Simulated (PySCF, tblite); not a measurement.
**C8H7B: geometry, infrared bands and NMR shifts**

Aim: predict the infrared bands and NMR shifts of C8H7B (`C#CC#CB(C)CC#C`).

The runs use tblite 0.8.0 and PySCF 2.14.0, with density-fitted response routines of our own; the level of theory stands in each step. All values are computed, except where a source is named. Atoms are numbered from 0 throughout.

### 1 Starting geometry

16 atoms, charge 0, multiplicity 1; geometry from: force field or distance geometry start.

Bonds of the start (Å): C0–C1 1.22, C1–C2 1.40, C2–C3 1.24, C3–B4 1.54, B4–C5 1.57, B4–C6 1.56, C6–C7 1.46, C7–C8 1.21, C0–H9 1.06, C5–H10 1.11, C5–H11 1.11, C5–H12 1.09, C6–H13 1.11, C6–H14 1.12, C8–H15 1.07.

### 2 Optimising the geometry with GFN2-xTB

Job settings and geometry (Å):

```
{"job": {"kind": "relax", "xc": "GFN2-xTB", "basis": "xTB"}, "charge": 0, "multiplicity": 1}
C      4.753400    -1.778100     0.378500
C      3.608400    -1.346200     0.375100
C      2.305200    -0.834600     0.400300
C      1.164800    -0.354900     0.398700
B     -0.251900     0.238400     0.449300
C     -0.424700     1.682200    -0.149500
C     -1.473800    -0.726400     0.451300
C     -2.708900     0.043100     0.544500
C     -3.731800     0.691500     0.611100
H      5.736400    -2.168500     0.380900
H     -1.068900     2.275700     0.524900
H      0.540700     2.197600    -0.337400
H     -0.936200     1.612700    -1.109300
H     -1.437700    -1.388100    -0.434700
H     -1.449800    -1.401100     1.349300
H     -4.632700     1.265600     0.690800
```

On the command line:

```sh
> OMP_NUM_THREADS=1 python probes_run.py task.json out
```

The driver reads the jobs from task.json and runs them one after another.

What it wrote:

```text
step      E/eV     max force
  0    -590.50383    2.341
  1    -590.61363    3.015
  2    -590.71489    2.092
  3    -590.77132    1.095
  4    -590.77898    1.925
  5    -590.80963    0.452
  6    -590.81030    1.055
  7    -590.81845    0.277
  8    -590.82250    0.209
  9    -590.82854    0.374
 10    -590.83262    0.340
 11    -590.83616    0.167
 12    -590.83919    0.179
 13    -590.84220    0.221
 14    -590.84476    0.214
 15    -590.84697    0.151
 16    -590.84890    0.133
 17    -590.85064    0.139
 18    -590.85202    0.131
 19    -590.85304    0.069
 20    -590.85389    0.105
 21    -590.85462    0.102
 22    -590.85518    0.085
 23    -590.85562    0.059
 24    -590.85610    0.075
 25    -590.85674    0.103
 26    -590.85754    0.101
 27    -590.85832    0.071
 28    -590.85898    0.058
 29    -590.85957    0.075
 30    -590.86013    0.072
 31    -590.86061    0.054
 32    -590.86103    0.054
 33    -590.86147    0.051
 34    -590.86199    0.081
 35    -590.86251    0.078
 36    -590.86292    0.044
 37    -590.86321    0.050
 38    -590.86352    0.051
 39    -590.86388    0.065
 40    -590.86421    0.051
 41    -590.86444    0.042
 42    -590.86462    0.039
 43    -590.86483    0.042
 44    -590.86512    0.051
 45    -590.86542    0.038
 46    -590.86561    0.033
 47    -590.86570    0.033
 48    -590.86577    0.028
 49    -590.86586    0.029
 50    -590.86596    0.026
 51    -590.86602    0.021
 52    -590.86605    0.017
 53    -590.86608    0.015
 54    -590.86611    0.015
 55    -590.86614    0.014
 56    -590.86617    0.013
 57    -590.86619    0.013
 58    -590.86622    0.021
 59    -590.86627    0.029
 60    -590.86636    0.036
 61    -590.86646    0.036
 62    -590.86656    0.032
 63    -590.86666    0.038
 64    -590.86681    0.052
 65    -590.86702    0.063
 66    -590.86726    0.055
 67    -590.86744    0.032
 68    -590.86755    0.025
 69    -590.86762    0.029
 70    -590.86768    0.027
 71    -590.86772    0.014
 72    -590.86773    0.010
```

The steps of the relaxation: (not every step is listed)

```csv
step,energy from step 0 (eV),largest force (eV/Å)
0,0.0000,2.3408
1,-0.1098,3.0149
2,-0.2111,2.0916
3,-0.2675,1.0952
4,-0.2752,1.9254
5,-0.3058,0.4520
6,-0.3065,1.0547
7,-0.3146,0.2773
8,-0.3187,0.2094
13,-0.3384,0.2214
18,-0.3482,0.1306
23,-0.3518,0.0594
28,-0.3551,0.0579
33,-0.3576,0.0511
38,-0.3597,0.0513
43,-0.3610,0.0419
48,-0.3619,0.0282
53,-0.3623,0.0148
58,-0.3624,0.0210
63,-0.3628,0.0379
67,-0.3636,0.0324
68,-0.3637,0.0250
69,-0.3638,0.0291
70,-0.3638,0.0267
71,-0.3639,0.0137
72,-0.3639,0.0096
```

Close pairs (by a distance rule), those that changed most:

| bond | before (Å) | after (Å) | change (Å) |
| --- | --- | --- | --- |
| C1–C2 | 1.400 | 1.355 | -0.045 |
| C3–B4 | 1.537 | 1.497 | -0.039 |
| B4–C6 | 1.557 | 1.593 | +0.036 |
| C6–H14 | 1.123 | 1.096 | -0.028 |
| C5–H11 | 1.110 | 1.087 | -0.023 |
| C8–H15 | 1.071 | 1.049 | -0.023 |
| C2–C3 | 1.237 | 1.218 | -0.020 |
| C0–C1 | 1.224 | 1.206 | -0.018 |

The next job starts from the end point, and lists it.

### 3 Vibrational analysis with GFN2-xTB

Job settings and geometry (Å):

```
{"job": {"kind": "ir", "xc": "GFN2-xTB", "basis": "xTB"}, "charge": 0, "multiplicity": 1}
C      4.651075    -1.843464     0.439941
C      3.545294    -1.367308     0.366941
C      2.301889    -0.832775     0.293943
C      1.184658    -0.352319     0.234018
B     -0.185611     0.249381     0.184008
C     -0.392212     1.769540    -0.170636
C     -1.427721    -0.699117     0.492629
C     -2.705905    -0.025880     0.554712
C     -3.746849     0.562692     0.607425
H      5.611873    -2.258169     0.503402
H     -0.989684     2.262133     0.595726
H      0.530589     2.330020    -0.298913
H     -0.969587     1.858420    -1.091102
H     -1.481648    -1.474873    -0.280184
H     -1.267149    -1.233318     1.435593
H     -4.666610     1.063982     0.656053
```

What it wrote:

```text
mode    cm-1     km/mol
  1      19.0      0.08
  2      37.7      2.89
  3      53.2      0.11
  4      91.8      1.22
  5     125.9      0.38
  6     178.4      0.08
  7     220.0      0.11
  8     242.0      0.28
  9     281.1      1.13
 10     371.4      2.17
 11     378.5      4.63
 12     392.1      0.14
 13     414.7      0.26
 14     419.7      0.08
 15     587.6     12.76
 16     620.2     37.76
 17     627.2     15.59
 18     647.9     16.39
 19     669.3     13.41
 20     692.2      1.39
 21     822.7      9.72
 22     834.4    126.29
 23     947.8     36.07
 24    1010.9     32.07
 25    1105.2     10.97
 26    1116.7    121.94
 27    1211.9     32.52
 28    1271.6    192.52
 29    1382.2     22.56
 30    1415.9     12.11
 31    1475.4      0.81
 32    1481.6      3.74
 33    2185.8     19.67
 34    2257.3     62.50
 35    2293.8     28.69
 36    2916.4     25.67
 37    2941.6     29.40
 38    2999.1     23.73
 39    3019.0     18.04
 40    3038.7     35.09
 41    3399.1      0.63
 42    3402.3      9.50
```

The strongest bands and the atoms that carry them (share of the mass-weighted mode):

```csv
cm⁻¹,km/mol,atoms
620,37.8,H15 54 %
834,126.3,"B4 24 %, H12 22 %, H10 15 %, C5 13 %"
948,36.1,"H11 14 %, B4 14 %, C5 13 %, H10 12 %"
1117,121.9,"B4 56 %, H14 15 %, C5 10 %"
1212,32.5,"H14 22 %, C6 20 %, H13 17 %, B4 14 %"
1272,192.5,"B4 35 %, C6 16 %, H14 13 %, C2 10 %"
2257,62.5,"C2 37 %, C1 27 %, C3 23 %"
3039,35.1,H11 93 %
```

### 4 NMR shieldings: PBE0/pcSseg-1

Same as in step 3 but for these lines:

```diff
@@ -1,2 +1,2 @@
-{"job": {"kind": "ir", "xc": "GFN2-xTB", "basis": "xTB"}, "charge": 0, "multiplicity": 1}
+{"job": {"kind": "nmr", "xc": "PBE0", "basis": "pcSseg-1"}, "charge": 0, "multiplicity": 1}
 C      4.651075    -1.843464     0.439941
```

Method: GIAO PBE0/pcSseg-1 NMR shielding, non-relativistic, gas phase.

What it wrote:

```text
coarse grid: 14120 points
cycle   1  E = -333.1491878548  dE =  1.279e+00  |g| = 5.227e-01  |ddm| = 4.188e+00
cycle   2  E = -333.1440214857  dE =  5.166e-03  |g| = 5.308e-01  |ddm| = 1.127e+00
cycle   3  E = -333.2063060223  dE = -6.228e-02  |g| = 2.302e-01  |ddm| = 5.778e-01
cycle   4  E = -333.2210468394  dE = -1.474e-02  |g| = 4.413e-02  |ddm| = 2.068e-01
cycle   5  E = -333.2215084445  dE = -4.616e-04  |g| = 1.765e-02  |ddm| = 4.974e-02
cycle   6  E = -333.2215758686  dE = -6.742e-05  |g| = 8.155e-03  |ddm| = 1.846e-02
cycle   7  E = -333.2215915880  dE = -1.572e-05  |g| = 1.528e-03  |ddm| = 6.813e-03
cycle   8  E = -333.2215921712  dE = -5.833e-07  |g| = 3.087e-04  |ddm| = 1.412e-03
final grid: 138480 points
cycle   9  E = -333.2764934902  dE = -3.845e-05  |g| = 6.624e-03  |ddm| = 1.110e-01
cycle  10  E = -333.2764939612  dE = -4.710e-07  |g| = 6.582e-03  |ddm| = 1.217e-02
cycle  11  E = -333.2765044555  dE = -1.049e-05  |g| = 1.366e-03  |ddm| = 5.496e-03
cycle  12  E = -333.2765048948  dE = -4.394e-07  |g| = 4.036e-04  |ddm| = 1.210e-03
cycle  13  E = -333.2765049326  dE = -3.776e-08  |g| = 1.191e-04  |ddm| = 3.701e-04
cycle  14  E = -333.2765049351  dE = -2.523e-09  |g| = 6.722e-05  |ddm| = 1.327e-04
cycle  15  E = -333.2765049363  dE = -1.230e-09  |g| = 1.271e-05  |ddm| = 5.905e-05
cycle  16  E = -333.2765049364  dE = -4.559e-11  |g| = 4.049e-06  |ddm| = 1.452e-05
converged SCF energy = -333.2765049364

GIAO shielding tensors (ppm)
atom      isotropic    diamagn.    paramagn.     s11        s22        s33       span
  0 C       90.655     265.952    -175.297     23.019     44.145    204.801    181.782
  1 C      114.618     242.728    -128.110     22.003     25.777    296.074    274.071
  2 C       59.043     248.882    -189.838      8.195     24.586    144.349    136.154
  3 C       98.250     260.504    -162.254    -23.113      0.497    317.366    340.479
  4 B       27.570     189.769    -162.199    -54.874     15.120    122.464    177.338
  5 C      169.118     253.276     -84.158    139.271    182.456    185.626     46.356
  6 C      163.976     252.656     -88.681    146.292    168.312    177.324     31.032
  7 C       99.459     259.039    -159.579     -1.407      7.351    292.434    293.841
  8 C      109.640     256.081    -146.441     39.913     40.622    248.384    208.471
  9 H       28.765      35.183      -6.418     24.920     25.006     36.369     11.449
 10 H       30.228      29.815       0.413     25.564     30.242     34.877      9.312
 11 H       30.292      30.355      -0.063     26.160     29.674     35.042      8.882
 12 H       30.609      30.096       0.512     26.208     29.856     35.762      9.554
 13 H       29.517      27.983       1.534     23.587     30.079     34.887     11.300
 14 H       29.256      27.351       1.905     23.271     30.013     34.484     11.213
 15 H       30.151      33.341      -3.190     24.835     25.436     40.182     15.347
```

Wall time 40 s (1 thread of Intel Xeon Platinum 8488C, shared host); peak memory 0.83 GiB.

The references, computed at this level on geometries of the same kind, shield at (ppm): 1H TMS 31.72, 13C TMS 186.9, 11B BF3·OEt2 100.1. Their shielding less the atom's gives the shift. The references are single molecules in the gas phase. Atoms listed in one row are averaged.

```
        atoms                                    environment  σ (ppm)  δ (ppm)  δ scaled to CDCl3
           C2                                  alkyne carbon     59.0    127.9              122.9
           C0                         terminal alkyne carbon     90.7     96.3               92.0
           C3                                  alkyne carbon     98.2     88.7               84.6
           C7                                  alkyne carbon     99.5     87.5               83.5
           C8                         terminal alkyne carbon    109.6     77.3               73.5
           C1                                  alkyne carbon    114.6     72.3               68.7
           C6                propargylic sp3 CH2 bonded to B    164.0     22.9               20.5
           C5                      methyl carbon bonded to B    169.1     17.8               15.5
           H9           hydrogen on a terminal alkyne carbon    28.77     2.95               2.89
     H13, H14  hydrogen on a propargylic sp3 CH2 bonded to B    29.39     2.33               2.30
          H15           hydrogen on a terminal alkyne carbon    30.15     1.57               1.58
H10, H11, H12        hydrogen on a methyl carbon bonded to B    30.38     1.34               1.37
           B4                            boron bonded to 3 C     27.6     72.5                  –
```

The scaled column applies a straight-line fit of computed shieldings to shifts measured in CDCl3 (root-mean-square error 0.16 ppm for H, 1.9 ppm for C).

The run also stored atomic charges by several schemes (e):

```csv
atoms,Mulliken,IAO,Hirshfeld,ESP fit
C0,-0.50,-0.18,-0.06,-0.32
C1,0.22,-0.03,-0.03,-0.05
C2,0.22,-0.01,-0.02,0.29
C3,-0.24,-0.11,-0.08,-0.63
B4,0.55,0.30,0.21,0.93
C5,-0.51,-0.57,-0.19,-0.70
C6,-0.38,-0.42,-0.12,-0.71
C7,0.14,-0.01,-0.04,0.23
C8,-0.39,-0.27,-0.13,-0.60
```

Mayer bond orders: C0–C1 2.15, C1–C2 0.90, C2–C3 2.21, C3–B4 1.05, B4–C5 1.07, B4–C6 0.92, C6–C7 1.13, C7–C8 2.55.

Orbitals, density, ELF and potential are computed afterwards from the orbital file.

Frontier orbitals at PBE0/pcSseg-1, with the share of their density that lies nearest to each atom:

```
orbital  energy (eV)                                   lies on
   HOMO        -7.31        C8 19 %; 4 C atoms about 13 % each
   LUMO        -2.39  B4 31 %; C2 20 %; C0, C3 about 14 % each
```

ELF in a plane through or near 12 of the atoms.

Ten even steps from ' ' (0.00) to '@' (1.00):
```
                                                        
                                                        
                                                        
                          ##@@--                        
                        ==@@@@##..                      
                        ..@@@@##==..                    
            ..      ::..  ==%%--##==                    
          ::--::..::++==....##::**--                    
        --++##**++**####**++##%%::    --::              
    ..%%@@##++**==++--++::##@@==  ::******%%##          
    --@@@@**====..==--##==%%::%%--++%%++%%@@@@--        
    ..@@@@%%++%%****##%%++--##==%%----====@@@@--        
      --++++****==::++==..  ++::##**++##**%%**          
          ::==--..  ..::    ##%%==++####++::            
                            ++**..  --==--              
                            ....      ..                
                                                        
                                                        
                                                        
                                                        
```
The map spans 17.3 Å across and 10.1 Å up, centred on the molecule. Atoms in the plane (x, y in Å): C0 (-5.0, -0.3), C1 (-3.8, -0.2), C2 (-2.4, -0.1), C3 (-1.2, 0.1), B4 (0.3, 0.2), C5 (0.9, 1.6), C6 (1.1, -1.1), C7 (2.6, -0.9), C8 (3.7, -0.7), H9 (-6.0, -0.4), H11 (0.2, 2.4), H15 (4.8, -0.6).

On the surface of density 0.002 e/bohr³ the electrostatic potential runs from -0.91 V near C8 to 1.67 V near H9.

### 5 What came out

| quantity | value |
| --- | --- |
| strongest single infrared mode (GFN2-xTB) | 1272 cm⁻¹, 193 km/mol |
| zero-point energy (GFN2-xTB) | 70.9 kcal/mol |
| 13C shifts against TMS (PBE0/pcSseg-1) | 127.9, 96.3, 88.7, 87.5, 77.3, 72.3, 22.9, 17.8 ppm |
| 1H shifts against TMS (PBE0/pcSseg-1, means over atoms taken as alike) | 2.95, 2.33, 1.57, 1.34 ppm |
| 11B shifts against BF3·OEt2 (PBE0/pcSseg-1) | 72.5 ppm |
| surface potential, least and greatest | -0.91 V and 1.67 V |

**Reading.** The optimisation took 72 steps and gained 0.364 eV; among the close pairs (by a distance rule), C1–C2 changed most, from 1.400 to 1.355 Å. No mode is imaginary among the 42: a minimum at this level. The strongest single mode, at 1272 cm⁻¹, is spread over several atoms, B4, C6, H14, C2 among them. GFN2-xTB is a fitted tight-binding method: band positions and strengths are rough. Its intensities can rank the bands wrongly. At PBE0/pcSseg-1: The widest tensor belongs to C3: span 340 ppm, with a paramagnetic part of -162 ppm. At PBE0/pcSseg-1, counted by nearest atom on the grid, the HOMO lies on C8 19 %; 4 C atoms about 13 % each, the LUMO on B4 31 %; C2 20 %.
